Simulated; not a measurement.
# ZrTa3Be: one candidate structure, part 2 of 2

Aim: relax ZrTa3Be from this start, tetragonal perovskite type (P4mm, No. 99), and see where it ends.

DFT PBE, scalar-relativistic, plane waves, PAW. The steps go on from the part before.

**4. The relaxation**

File input.yaml:

```yaml
crystal:
  lattice:
    - [4.3498435117, 0.0, 0.0]
    - [0.0, 4.3498435117, 0.0]
    - [0.0, 0.0, 4.9121193089]
  atoms:
    - { symbol: Zr, position: [0.0, 0.0, 0.9305958541] }
    - { symbol: Ta, position: [0.5, 0.5, 0.0720336588] }
    - { symbol: Ta, position: [0.0, 0.5, 0.4278248814] }
    - { symbol: Ta, position: [0.5, 0.0, 0.4278248814] }
    - { symbol: Be, position: [0.5, 0.5, 0.6017207243] }
basis:
  ecutwfc: 420
kpoints:
  mp_grid: { grid: [10, 10, 8] }
hamiltonian:
  xc: pbe
scf:
  occupations: { method: gaussian, width: 0.1 }
output:
  forces: true
  stress: true
  eigenvalues: true
relax:
  adjacent_minimum: "off"
  f_tol: 0.01
  max_steps: 80
  cell: { stress_tol: 0.05 }
```

Run with:

```
> dft run input.yaml --threads 1 --pin off --max-ram 2560MiB --backend cpu --events-out ev --progress --plain --runs-dir out
```

What it wrote:

```text
Warning: RAYON_NUM_THREADS=1 ignored (pool sized by the plan → 1); use --threads N
Engine: dft, aarch64-unknown-linux-gnu
Pseudopotentials: kind: paw
Pseudopotential: Zr, paw, valence charge 12, recommended cutoff 420 eV (normal), Zr.paw
Pseudopotential: Ta, paw, valence charge 13, recommended cutoff 420 eV (normal), Ta.paw
Pseudopotential: Be, paw, valence charge 2, recommended cutoff 420 eV (normal), Be.paw
Functional definition: PBE
  parameter kappa = 0.804
  parameter beta = 0.06672455060314922
  exchange = pbe_x(kappa = kappa, mu = beta*pi^2/3)
  correlation = pbe_c(beta = beta)
Crystal: 5 atoms, lattice volume = 92.943 Å³
Basis set: ecut = 420 eV, 1801 PW (Γ), exchange–correlation on 60×60×72 points (8 copies of the dense FFT grid, shifted against one another)
Bands: 32, of which v1, the nominal top of the filled ones, is band 27 counted from 1 (26 counted from 0)
Symmetry: 8 space group operations
Space group: P4mm (ITA 99), of the structure as read, at distance tolerance 4.5e-5 Å
k-points: 105 of 800 (time reversal used)
Non-local potential: Zr, projectors of the file, l = 0: 3, l = 1: 2, l = 2: 2, l = 3: 2
Non-local potential: Ta, projectors of the file, l = 0: 3, l = 1: 2, l = 2: 2, l = 3: 1
Non-local potential: Be, projectors of the file, l = 0: 2, l = 1: 2, l = 2: 1
PAW form: soft (Blöchl's): semilocal exchange-correlation on the pseudo side does not see the compensation charge
PAW one-centre angular grid: Zr, 590 points (default); XC on 64 Gauss nodes
PAW one-centre angular grid: Ta, 590 points (default); XC on 64 Gauss nodes
PAW one-centre angular grid: Be, 110 points (default); XC on 64 Gauss nodes
Initial density: superposition of atomic densities (neutral atoms: chi_scale 0, normalization atom), corrected by the library's trained network
Initial wavefunctions: pseudopotential atomic-orbital guess
Functional: x = pbe(κ = 0.804, μ = 0.2195149727645171), c = pbe(β = 0.06672455060314922)
SCF iter   1: F=—  HF=-34071.329831 eV  |F-HF|=—  |Δ(HF+E_count)|=         —  Δρ=5.79e-3  dr2=4.07e-2  ethr=1.77e-3  ⟨swp⟩=5.1  Hψ=13635  notcnv=0
preconditioner: auto → Kerker (q_TF=auto, 2.484 Å⁻¹)  [metal: Δε(μ)=0.003 eV  Ē_g=3.530 eV  σ=0.100 eV  W_gap=0.02  n_scr=26 (ndim 8)  ℏωp=17.7 eV  f_vac=0.000  D(μ)=5.87/eV (n_scr^D=64)]
SCF iter   2: F=—  HF=-34071.323848 eV  |F-HF|=—  |Δ(HF+E_count)|=   5.98e-3  Δρ=3.26e-3  dr2=1.04e-2  ethr=7.68e-5  ⟨swp⟩=1.2  Hψ=4257  notcnv=0  defer=1
SCF iter   3: F=—  HF=-34071.322481 eV  |F-HF|=—  |Δ(HF+E_count)|=   1.37e-3  Δρ=1.18e-3  dr2=1.98e-3  ethr=1.96e-5  ⟨swp⟩=2.0  Hψ=4427  notcnv=0  defer=1
SCF iter   4: F=—  HF=-34071.322237 eV  |F-HF|=—  |Δ(HF+E_count)|=   2.44e-4  Δρ=3.31e-4  dr2=1.94e-4  ethr=3.74e-6  ⟨swp⟩=2.0  Hψ=4355  notcnv=0  defer=1
SCF iter   5: F=—  HF=-34071.322211 eV  |F-HF|=—  |Δ(HF+E_count)|=   2.55e-5  Δρ=1.14e-4  dr2=2.22e-5  ethr=3.65e-7  ⟨swp⟩=2.0  Hψ=4398  notcnv=0  defer=1
SCF iter   6: F=—  HF=-34071.322332 eV  |F-HF|=—  |Δ(HF+E_count)|=   1.21e-4  Δρ=2.50e-5  dr2=1.03e-6  ethr=4.18e-8  ⟨swp⟩=2.0  Hψ=4270  notcnv=0  defer=1
SCF iter   7: F=-34071.322332 eV  HF=-34071.322332 eV  |F-HF|=4.34e-8  |Δ(HF+E_count)|=   1.70e-7  Δρ=5.75e-6  dr2=7.01e-8  ethr=1.89e-10  ⟨swp⟩=5.3  Hψ=14655  notcnv=0
SCF 1 converged in 7 iterations: F = -34071.322332 eV  dr2 = 7.01e-8
relax step   1: F+E_penalty+E_count = -34071.32233219 eV  Δ(F+E_penalty+E_count) = +0.000e0 eV  max|allowed force component| = 7.212e-2 eV/Å  Δτ_max = 0.0000 Å  P = +0.046 GPa  Ω = 92.943 Å³  (7 SCF iters, dr2 threshold 1.00e-7 eV, accepted)
Crystal: 5 atoms, lattice volume = 93.009 Å³
Basis set: ecut = 420 eV, 1809 PW (Γ), exchange–correlation on 60×60×72 points (8 copies of the dense FFT grid, shifted against one another)
Initial density: handed on by an earlier stage of this run
Initial wavefunctions: those handed on with the density
iter 1 solved again at ethr=6.50e-7 eV; its pass at ethr=3.10e-3 eV (dr2=3.44e-4 eV) is discarded
SCF iter   1: F=—  HF=-34071.322952 eV  |F-HF|=—  |Δ(HF+E_count)|=         —  Δρ=6.05e-4  dr2=3.96e-4  ethr=6.50e-7  ⟨swp⟩=3.0  Hψ=18176  notcnv=0
preconditioner: auto → Kerker (q_TF=auto, 2.484 Å⁻¹)  [metal: Δε(μ)=0.008 eV  Ē_g=3.508 eV  σ=0.100 eV  W_gap=0.04  n_scr=26 (ndim 8)  ℏωp=17.6 eV  f_vac=0.000  D(μ)=5.92/eV (n_scr^D=64)]
SCF iter   2: F=—  HF=-34071.323016 eV  |F-HF|=—  |Δ(HF+E_count)|=   6.40e-5  Δρ=3.32e-4  dr2=1.11e-4  ethr=6.50e-7  ⟨swp⟩=2.0  Hψ=4134  notcnv=0
SCF iter   3: F=—  HF=-34071.322994 eV  |F-HF|=—  |Δ(HF+E_count)|=   2.21e-5  Δρ=1.30e-4  dr2=2.78e-5  ethr=2.09e-7  ⟨swp⟩=2.0  Hψ=4160  notcnv=0
SCF iter   4: F=—  HF=-34071.322989 eV  |F-HF|=—  |Δ(HF+E_count)|=   5.01e-6  Δρ=2.44e-5  dr2=6.63e-7  ethr=5.24e-8  ⟨swp⟩=2.0  Hψ=4458  notcnv=0
SCF iter   5: F=-34071.322989 eV  HF=-34071.322989 eV  |F-HF|=1.29e-8  |Δ(HF+E_count)|=   1.37e-7  Δρ=4.55e-6  dr2=2.47e-8  ethr=7.50e-10  ⟨swp⟩=5.3  Hψ=12836  notcnv=0
SCF 2 converged in 5 iterations: F = -34071.322989 eV  dr2 = 2.47e-8
relax step   2: F+E_penalty+E_count = -34071.32298921 eV  Δ(F+E_penalty+E_count) = -6.570e-4 eV  max|allowed force component| = 3.764e-2 eV/Å  Δτ_max = 0.0046 Å  P = -0.072 GPa  Ω = 93.009 Å³  energy of the carried Pulay correction = -1.659e-5 eV  (5 SCF iters, dr2 threshold 3.98e-7 eV, accepted)
Crystal: 5 atoms, lattice volume = 92.970 Å³
iter 1 solved again at ethr=1.50e-7 eV; its pass at ethr=3.10e-3 eV (dr2=7.96e-5 eV) is discarded
SCF iter   1: F=—  HF=-34071.323024 eV  |F-HF|=—  |Δ(HF+E_count)|=         —  Δρ=2.27e-4  dr2=8.33e-5  ethr=1.50e-7  ⟨swp⟩=2.0  Hψ=15362  notcnv=0
preconditioner: auto → Kerker (q_TF=auto, 2.484 Å⁻¹)  [metal: Δε(μ)=0.004 eV  Ē_g=3.510 eV  σ=0.100 eV  W_gap=0.02  n_scr=26 (ndim 8)  ℏωp=17.6 eV  f_vac=0.000  D(μ)=5.91/eV (n_scr^D=64)]
SCF iter   2: F=—  HF=-34071.323138 eV  |F-HF|=—  |Δ(HF+E_count)|=   1.14e-4  Δρ=1.32e-4  dr2=3.34e-5  ethr=1.50e-7  ⟨swp⟩=1.0  Hψ=3380  notcnv=0
SCF iter   3: F=—  HF=-34071.323129 eV  |F-HF|=—  |Δ(HF+E_count)|=   8.31e-6  Δρ=3.97e-5  dr2=3.81e-6  ethr=6.31e-8  ⟨swp⟩=2.0  Hψ=4480  notcnv=0
SCF iter   4: F=—  HF=-34071.323129 eV  |F-HF|=—  |Δ(HF+E_count)|=   5.55e-7  Δρ=1.18e-5  dr2=1.65e-7  ethr=7.18e-9  ⟨swp⟩=2.0  Hψ=4357  notcnv=0
SCF iter   5: F=-34071.323129 eV  HF=-34071.323129 eV  |F-HF|=8.14e-9  |Δ(HF+E_count)|=   2.95e-8  Δρ=2.65e-6  dr2=1.12e-8  ethr=1.67e-10  ⟨swp⟩=4.4  Hψ=10993  notcnv=0
SCF 3 converged in 5 iterations: F = -34071.323129 eV  dr2 = 1.12e-8
relax step   3: F+E_penalty+E_count = -34071.32312877 eV  Δ(F+E_penalty+E_count) = -1.396e-4 eV  max|allowed force component| = 1.533e-2 eV/Å  Δτ_max = 0.0038 Å  P = +0.001 GPa  Ω = 92.970 Å³  energy of the carried Pulay correction = -6.900e-6 eV  (5 SCF iters, dr2 threshold 8.85e-8 eV, accepted)
Crystal: 5 atoms, lattice volume = 93.043 Å³
iter 1 solved again at ethr=1.40e-6 eV; its pass at ethr=3.10e-3 eV (dr2=7.43e-4 eV) is discarded
SCF iter   1: F=—  HF=-34071.323203 eV  |F-HF|=—  |Δ(HF+E_count)|=         —  Δρ=7.07e-4  dr2=7.40e-4  ethr=1.40e-6  ⟨swp⟩=2.0  Hψ=16726  notcnv=0
preconditioner: auto → Kerker (q_TF=auto, 2.484 Å⁻¹)  [metal: Δε(μ)=0.003 eV  Ē_g=3.506 eV  σ=0.100 eV  W_gap=0.02  n_scr=26 (ndim 8)  ℏωp=17.6 eV  f_vac=0.000  D(μ)=5.89/eV (n_scr^D=64)]
SCF iter   2: F=—  HF=-34071.323094 eV  |F-HF|=—  |Δ(HF+E_count)|=   1.09e-4  Δρ=3.04e-4  dr2=7.65e-5  ethr=1.40e-6  ⟨swp⟩=2.0  Hψ=4293  notcnv=0
SCF iter   3: F=—  HF=-34071.323223 eV  |F-HF|=—  |Δ(HF+E_count)|=   1.29e-4  Δρ=1.53e-4  dr2=2.05e-5  ethr=1.44e-7  ⟨swp⟩=2.0  Hψ=4151  notcnv=0
SCF iter   4: F=—  HF=-34071.323221 eV  |F-HF|=—  |Δ(HF+E_count)|=   2.48e-6  Δρ=3.23e-5  dr2=2.37e-6  ethr=3.86e-8  ⟨swp⟩=2.0  Hψ=4483  notcnv=0
SCF iter   5: F=—  HF=-34071.323221 eV  |F-HF|=—  |Δ(HF+E_count)|=   3.43e-7  Δρ=1.01e-5  dr2=1.14e-7  ethr=4.46e-9  ⟨swp⟩=2.0  Hψ=4325  notcnv=0
SCF iter   6: F=-34071.323221 eV  HF=-34071.323221 eV  |F-HF|=3.89e-9  |Δ(HF+E_count)|=   1.29e-8  Δρ=2.04e-6  dr2=6.21e-9  ethr=2.77e-11  ⟨swp⟩=5.3  Hψ=13064  notcnv=0
the search or the solves at the SCF's close seem to have found levels that the self-consistency loop had missed (the run counts 1). By its estimate they hold under 1e-12 electrons; where the run keeps them, the occupations were computed again with them
SCF 4 converged in 6 iterations: F = -34071.323221 eV  dr2 = 6.21e-9
relax step   4: F+E_penalty+E_count = -34071.32322102 eV  Δ(F+E_penalty+E_count) = -9.225e-5 eV  max|allowed force component| = 9.820e-3 eV/Å  Δτ_max = 0.0084 Å  P = -0.158 GPa  Ω = 93.043 Å³  energy of the carried Pulay correction = -2.529e-5 eV  (6 SCF iters, dr2 threshold 1.47e-8 eV, accepted)
Crystal: 5 atoms, lattice volume = 92.945 Å³
Basis set: ecut = 420 eV, 1825 PW (Γ), exchange–correlation on 60×60×72 points (8 copies of the dense FFT grid, shifted against one another)
iter 1 solved again at ethr=3.62e-7 eV; its pass at ethr=3.10e-3 eV (dr2=1.92e-4 eV) is discarded
SCF iter   1: F=—  HF=-34071.323284 eV  |F-HF|=—  |Δ(HF+E_count)|=         —  Δρ=3.40e-4  dr2=1.89e-4  ethr=3.62e-7  ⟨swp⟩=2.1  Hψ=16713  notcnv=0
preconditioner: auto → Kerker (q_TF=auto, 2.484 Å⁻¹)  [metal: Δε(μ)=0.001 eV  Ē_g=3.508 eV  σ=0.100 eV  W_gap=0.00  n_scr=26 (ndim 8)  ℏωp=17.7 eV  f_vac=0.000  D(μ)=5.89/eV (n_scr^D=64)]
SCF iter   2: F=—  HF=-34071.323398 eV  |F-HF|=—  |Δ(HF+E_count)|=   1.14e-4  Δρ=1.76e-4  dr2=4.21e-5  ethr=3.57e-7  ⟨swp⟩=2.0  Hψ=4117  notcnv=0
SCF iter   3: F=—  HF=-34071.323389 eV  |F-HF|=—  |Δ(HF+E_count)|=   9.32e-6  Δρ=6.96e-5  dr2=1.01e-5  ethr=7.95e-8  ⟨swp⟩=2.0  Hψ=4466  notcnv=0
SCF iter   4: F=—  HF=-34071.323387 eV  |F-HF|=—  |Δ(HF+E_count)|=   1.69e-6  Δρ=1.47e-5  dr2=2.87e-7  ethr=1.91e-8  ⟨swp⟩=2.0  Hψ=4475  notcnv=0
SCF iter   5: F=-34071.323387 eV  HF=-34071.323387 eV  |F-HF|=7.23e-9  |Δ(HF+E_count)|=   6.77e-8  Δρ=2.90e-6  dr2=1.18e-8  ethr=3.72e-10  ⟨swp⟩=4.9  Hψ=12426  notcnv=0
SCF 5 converged in 5 iterations: F = -34071.323387 eV  dr2 = 1.18e-8
relax step   5: F+E_penalty+E_count = -34071.32338698 eV  Δ(F+E_penalty+E_count) = -1.660e-4 eV  max|allowed force component| = 9.606e-3 eV/Å  Δτ_max = 0.0040 Å  P = -0.009 GPa  Ω = 92.945 Å³  energy of the carried Pulay correction = -5.471e-7 eV  (5 SCF iters, dr2 threshold 1.97e-7 eV, accepted)
Crystal: 5 atoms, lattice volume = 92.925 Å³
iter 1 solved again at ethr=1.94e-7 eV; its pass at ethr=3.10e-3 eV (dr2=1.03e-4 eV) is discarded
SCF iter   1: F=—  HF=-34071.323294 eV  |F-HF|=—  |Δ(HF+E_count)|=         —  Δρ=2.21e-4  dr2=1.02e-4  ethr=1.94e-7  ⟨swp⟩=2.0  Hψ=16718  notcnv=0
preconditioner: auto → Kerker (q_TF=auto, 2.485 Å⁻¹)  [metal: Δε(μ)=0.001 eV  Ē_g=3.506 eV  σ=0.100 eV  W_gap=0.01  n_scr=26 (ndim 8)  ℏωp=17.7 eV  f_vac=0.000  D(μ)=5.87/eV (n_scr^D=64)]
SCF iter   2: F=—  HF=-34071.323282 eV  |F-HF|=—  |Δ(HF+E_count)|=   1.22e-5  Δρ=1.01e-4  dr2=1.56e-5  ethr=1.92e-7  ⟨swp⟩=2.0  Hψ=4144  notcnv=0
SCF iter   3: F=—  HF=-34071.323425 eV  |F-HF|=—  |Δ(HF+E_count)|=   1.43e-4  Δρ=4.43e-5  dr2=4.26e-6  ethr=2.94e-8  ⟨swp⟩=2.0  Hψ=4342  notcnv=0
SCF iter   4: F=—  HF=-34071.323425 eV  |F-HF|=—  |Δ(HF+E_count)|=   5.40e-8  Δρ=1.01e-5  dr2=1.14e-7  ethr=8.04e-9  ⟨swp⟩=2.0  Hψ=4478  notcnv=0
SCF iter   5: F=—  HF=-34071.323425 eV  |F-HF|=—  |Δ(HF+E_count)|=   2.40e-8  Δρ=3.31e-6  dr2=2.45e-8  ethr=2.62e-11  ⟨swp⟩=5.3  Hψ=13217  notcnv=0
SCF iter   6: F=-34071.323425 eV  HF=-34071.323425 eV  |F-HF|=6.18e-10  |Δ(HF+E_count)|=   3.21e-9  Δρ=8.88e-7  dr2=1.06e-9  ethr=2.62e-11  ⟨swp⟩=4.1  Hψ=10536  notcnv=0
SCF 6 converged in 6 iterations: F = -34071.323425 eV  dr2 = 1.06e-9
relax step   6: F+E_penalty+E_count = -34071.32342476 eV  Δ(F+E_penalty+E_count) = -3.778e-5 eV  max|allowed force component| = 4.501e-4 eV/Å  Δτ_max = 0.0017 Å  P = +0.001 GPa  Ω = 92.925 Å³  energy of the carried Pulay correction = +4.470e-6 eV  (6 SCF iters, dr2 threshold 1.39e-8 eV, accepted)
Initial wavefunctions: pseudopotential atomic-orbital guess (no wavefunctions were taken with the density)
iter 1 solved again at ethr=2.97e-7 eV; its pass at ethr=3.10e-3 eV (dr2=1.57e-4 eV) is discarded
SCF iter   1: F=—  HF=-34071.323270 eV  |F-HF|=—  |Δ(HF+E_count)|=         —  Δρ=8.70e-5  dr2=1.63e-7  ethr=2.97e-7  ⟨swp⟩=3.0  Hψ=22517  notcnv=0
eigensolver tolerance schedule: the retry pair's looser diagonalisation over-reported the residual by 964.45 of it (diagonalisation noise at 0.10 of the residual, at the tolerance the schedule requests for it); recorded, not acted on — ethr = c·dr2/N_el stays at c = 1.0e-1
SCF iter   2: F=—  HF=-34071.323432 eV  |F-HF|=—  |Δ(HF+E_count)|=   1.62e-4  Δρ=4.41e-5  dr2=4.16e-8  ethr=3.07e-10  ⟨swp⟩=2.2  Hψ=6058  notcnv=0
SCF iter   3: F=—  HF=-34071.323436 eV  |F-HF|=—  |Δ(HF+E_count)|=   4.15e-6  Δρ=1.78e-6  dr2=8.54e-10  ethr=7.86e-11  ⟨swp⟩=1.0  Hψ=3362  notcnv=0
SCF iter   4: F=—  HF=-34071.323436 eV  |F-HF|=—  |Δ(HF+E_count)|=   5.35e-9  Δρ=3.21e-7  dr2=1.17e-10  ethr=1.61e-12  ⟨swp⟩=2.0  Hψ=4856  notcnv=0
SCF iter   5: F=-34071.323436 eV  HF=-34071.323436 eV  |F-HF|=2.18e-11  |Δ(HF+E_count)|=  7.28e-12  Δρ=1.67e-7  dr2=3.34e-11  ethr=1.00e-12  ⟨swp⟩=4.5  Hψ=11106  notcnv=0
SCF 7 converged in 5 iterations: F = -34071.323436 eV  dr2 = 3.34e-11
relax step   7: F+E_penalty+E_count = -34071.32343610 eV  Δ(F+E_penalty+E_count) = -1.134e-5 eV  max|allowed force component| = 4.568e-4 eV/Å  Δτ_max = 0.0000 Å  P = +0.001 GPa  Ω = 92.925 Å³  stress off target by 8.60e-3 GPa  SCF on the basis re-selected at this cell (its energy is not comparable with the rows above)  (5 SCF iters)
basis re-selected at this cell: Δ(F+E_penalty+E_count) = -1.134e-5 eV, ΔP = +0.000 GPa vs the last step (what re-selecting the basis moved, of the pressure what is left beyond the Pulay correction that the steps carried, after the strain that the cell walked since its last selection, with what the two solves' SCF thresholds leave and, on support functions, any second-order correction that the steps lacked; it is no measure of the basis error at this ecutwfc). This SCF's stress stands 8.60e-3 GPa from its target on what of the cell is left free (relax.cell.stress_tol is 5.00e-2 GPa) and its largest allowed force component is 4.57e-4 eV/Å (relax.f_tol is 1.00e-2 eV/Å): within both
SCF converged after 5 iterations
Free energy (F): -34071.323436 eV
Harris-Foulkes:  -34071.323436 eV  (|F-HF|=2.18e-11)
Internal energy: -34071.294079 eV  (E = F + TS)
E sigma→0 (E₀):  -34071.308758 eV
Entropy (-TS):   -0.029357 eV (-5.871 meV/atom)
Fermi energy:    14.960262 eV
--- Per-component energies (eV) ---
  E_band       = -539.987552
  E_kinetic    = 1445.086266
  E_local      = -2780.088940  (includes V_loc(G=0)·N_el)
  E_nonlocal   = 128.471351
  E_hartree    = 952.973700
  E_xc         = -833.939548
  E_vxc        = -819.895406  (∫ρ·V_xc dr)
  E_paw        = -28202.752573  (= ΣΔE_a)
  E_vpaw       = -419.508562  (= ΣTr[D̂ρ^β])
  E_aug_tail   = 0.000476  (compensation charges beyond the density's cutoff)
  E_ewald      = -4781.044812
  E_smearing   = -0.029357  (= −TS)
  E_closure    = 0.000000  (closes the sum)
  Σ components = -34071.323436   (vs F -34071.323436, Δ=0.00e0)
--- Forces (eV/Å), atoms counted from 1 ---
  atom   1  Zr     0.00000000    -0.00000000     0.00045641
  atom   2  Ta    -0.00000000     0.00000000     0.00013824
  atom   3  Ta     0.00000000     0.00000000    -0.00024798
  atom   4  Ta     0.00000000     0.00000000    -0.00024798
  atom   5  Be     0.00000000     0.00000000    -0.00010068
  max |Σ_I F_I| component: 1.97e-6 eV/Å
--- Stress (GPa, compression-positive) ---
        0.005481       0.000000      -0.000000
        0.000000       0.005481       0.000000
       -0.000000       0.000000      -0.008595
  P = ⅓ Tr σ = 0.0008 GPa (0.008 kbar)
--- Band table (eV; the first three rows and the last of 105) ---
  k-point 0: bands = ["-52.7461", "-52.6852", "-52.6265", "-34.1371", "-19.5535", "-19.5535", "-19.5150", "-19.2185", "-19.1606", "-19.1606", "-19.0402", "-18.8868", "-18.8868", "-12.1373", "-12.1373", "-12.0816", "7.1390", "10.5002", "11.4843", "11.6483", "12.1992", "12.1992", "12.2164", "14.1105", "15.3016", "15.3016", "15.3380", "16.0362", "16.0362", "17.5187", "17.7966", "18.5240"]
  k-point 1: bands = ["-52.7460", "-52.6852", "-52.6267", "-34.1371", "-19.5516", "-19.5516", "-19.5094", "-19.2188", "-19.1609", "-19.1609", "-19.0455", "-18.8884", "-18.8884", "-12.1379", "-12.1379", "-12.0842", "7.2600", "10.5329", "11.4847", "11.7590", "12.2664", "12.2898", "12.2898", "13.8266", "15.2055", "15.3726", "15.3726", "15.7313", "15.7313", "17.3915", "17.5870", "18.2196"]
  k-point 2: bands = ["-52.7457", "-52.6852", "-52.6270", "-34.1371", "-19.5471", "-19.5471", "-19.4954", "-19.2195", "-19.1617", "-19.1617", "-19.0590", "-18.8923", "-18.8923", "-12.1392", "-12.1392", "-12.0906", "7.6031", "10.5430", "11.4409", "12.0654", "12.4023", "12.5556", "12.5556", "13.3407", "14.8868", "15.0232", "15.0232", "15.6561", "15.6561", "16.8642", "17.0078", "17.6204"]
  k-point 104: bands = ["-52.7041", "-52.7041", "-52.6497", "-34.1358", "-19.7351", "-19.4976", "-19.4976", "-19.4447", "-19.0206", "-18.9721", "-18.9495", "-18.9495", "-18.9341", "-12.1506", "-12.1506", "-12.0823", "10.2381", "10.2381", "10.2927", "11.6316", "12.8321", "14.1613", "14.1613", "14.4480", "14.7142", "14.8276", "14.8276", "14.9572", "15.7884", "15.7884", "15.9376", "16.0854"]
--- Relaxed structure (6 steps of the walk, 6 accepted, 1 SCFs on fresh bases) ---
  F+E_penalty+E_count = -34071.32343610 eV   max|allowed force component| = 4.568e-4 eV/Å   (the final SCF, on the basis selected at the relaxed cell)
  cell:  # Å, volume = 92.9252 Å³
    - [4.367133071511302, 9.247238640647047e-35, -1.359344080175116e-32]
    - [9.247238640647047e-35, 4.367133071511302, 0.0]
    - [-1.5350575913149345e-32, 0.0, 4.872372414244351]
  atoms:
    - { symbol: Zr, position: [-1.1024685252757571e-33, 8.236092143148846e-84, 0.9326294590491231] }
    - { symbol: Ta, position: [0.5, 0.5, 0.07047474801822486] }
    - { symbol: Ta, position: [2.6565506633150556e-35, 0.5, 0.42897230045701745] }
    - { symbol: Ta, position: [0.5, -3.1928104625750173e-68, 0.42897230045701745] }
    - { symbol: Be, position: [0.5, 0.5, 0.5989511920186172] }
```

Run time: 3 min. Hardware: 1 thread of Arm Neoverse V2, shared host; peak memory 0.51 GiB.

Step by step:

| step | E - E(step 1) (eV/cell) | largest force component (eV/Å) | pressure (GPa) | volume (Å³) |
| --- | --- | --- | --- | --- |
| 1 | 0.0000 | 0.0721 | 0.05 | 92.94 |
| 2 | -0.0007 | 0.0376 | -0.07 | 93.01 |
| 3 | -0.0008 | 0.0153 | 0.00 | 92.97 |
| 4 | -0.0009 | 0.0098 | -0.16 | 93.04 |
| 5 | -0.0011 | 0.0096 | -0.01 | 92.95 |
| 6 | -0.0011 | 0.0004 | 0.00 | 92.93 |
| 7 | -0.0011 | 0.0005 | 0.00 | 92.93 |

Step 1 is the start. Step 7 repeats the geometry before it on a plane-wave basis chosen anew for that cell, so its energy need not be comparable with the rows above.

|  | before | after | change |
| --- | --- | --- | --- |
| a (Å) | 4.350 | 4.367 | +0.4 % |
| b (Å) | 4.350 | 4.367 | +0.4 % |
| c (Å) | 4.912 | 4.872 | -0.8 % |
| volume (Å³/atom) | 18.59 | 18.59 | 0.0 % |
| shortest distance (Å) | 2.310 | 2.297 | -0.6 % |
| space group (0.01 Å) | P4mm | P4mm | same |

The run keeps the 8 symmetry operations of the start, so it could not have lowered the symmetry.

**5. Changed: mp_grid.shift [0.5, 0.5, 0.5]**

File input.yaml:

```yaml
crystal:
  lattice:
    - [4.3671330715, 0.0, 0.0]
    - [0.0, 4.3671330715, 0.0]
    - [0.0, 0.0, 4.8723724142]
  atoms:
    - { symbol: Zr, position: [0.0, 0.0, 0.932629459] }
    - { symbol: Ta, position: [0.5, 0.5, 0.070474748] }
    - { symbol: Ta, position: [0.0, 0.5, 0.4289723005] }
    - { symbol: Ta, position: [0.5, 0.0, 0.4289723005] }
    - { symbol: Be, position: [0.5, 0.5, 0.598951192] }
basis:
  ecutwfc: 420
kpoints:
  mp_grid: { grid: [10, 10, 8], shift: [0.5, 0.5, 0.5] }
hamiltonian:
  xc: pbe
scf:
  occupations: { method: gaussian, width: 0.1 }
output:
  forces: true
  eigenvalues: true
  stress: true
```

Run with:

```
> dft run input.yaml --threads 1 --pin off --max-ram 2560MiB --backend cpu --events-out ev --progress --plain --runs-dir out
```

What it wrote (excerpt; [...] marks lines left out):

```text
Warning: RAYON_NUM_THREADS=1 ignored (pool sized by the plan → 1); use --threads N
[...]
[... 5 set-up lines as earlier in the session ...]
[...]
Crystal: 5 atoms, lattice volume = 92.925 Å³
[...]
  atom   2  Ta    -0.00000000    -0.00000000     0.01505781
  atom   3  Ta    -0.00000000    -0.00000000    -0.00476218
  atom   4  Ta    -0.00000000     0.00000000    -0.00476218
  atom   5  Be    -0.00000000    -0.00000000     0.00077954
[...]
--- Stress (GPa, compression-positive) ---
       -0.009385      -0.000000       0.000000
       -0.000000      -0.009385      -0.000000
        0.000000      -0.000000       0.000416
  P = ⅓ Tr σ = -0.0061 GPa (-0.061 kbar)
--- Band table (eV; the first three rows and the last of 60) ---
[...]
```

It took 14 s on 1 thread of Arm Neoverse V2, shared host; peak memory 0.4 GiB.

| run | ending | energy change | pressure (GPa) | gap (eV) | force (eV/Å) | cycles | time |
| --- | --- | --- | --- | --- | --- | --- | --- |
| step 4 | converged | 0 | 0.0 | 0.00 | 0.00 | - | 3 min |
| variant | converged | -0.6 meV/atom | 0.0 | 0.00 | 0.02 | 7 | 14 s |

Changing the k-point mesh moves the energy by -0.6 meV/atom. The energy is not variational in the mesh, so the sign tells nothing.

**6. Results**

The summary covers parts 1 to 2. Changes of volume or cell count from the first structure of part 1.

Formation energies count from the elements, computed with the same settings in runs not shown here.

```
                          quantity                                                                      value
                              cell  a = 4.367 Å, b = 4.367 Å, c = 4.872 Å, α = 90.00°, β = 90.00°, γ = 90.00°
                       space group                                                              P4mm (No. 99)
                            volume                                                              18.59 Å³/atom
                   gap on the mesh                                                               none (metal)
formation energy from the elements                                                             +0.409 eV/atom
```

In words: The space group stayed P4mm, and from the first guess the volume went from 12.70 to 18.59 Å³/atom. The formation energy of +0.41 eV/atom is positive, so the elements lie lower than this structure; another structure of the compound can lie lower. Spin-orbit coupling is left out for Ta.
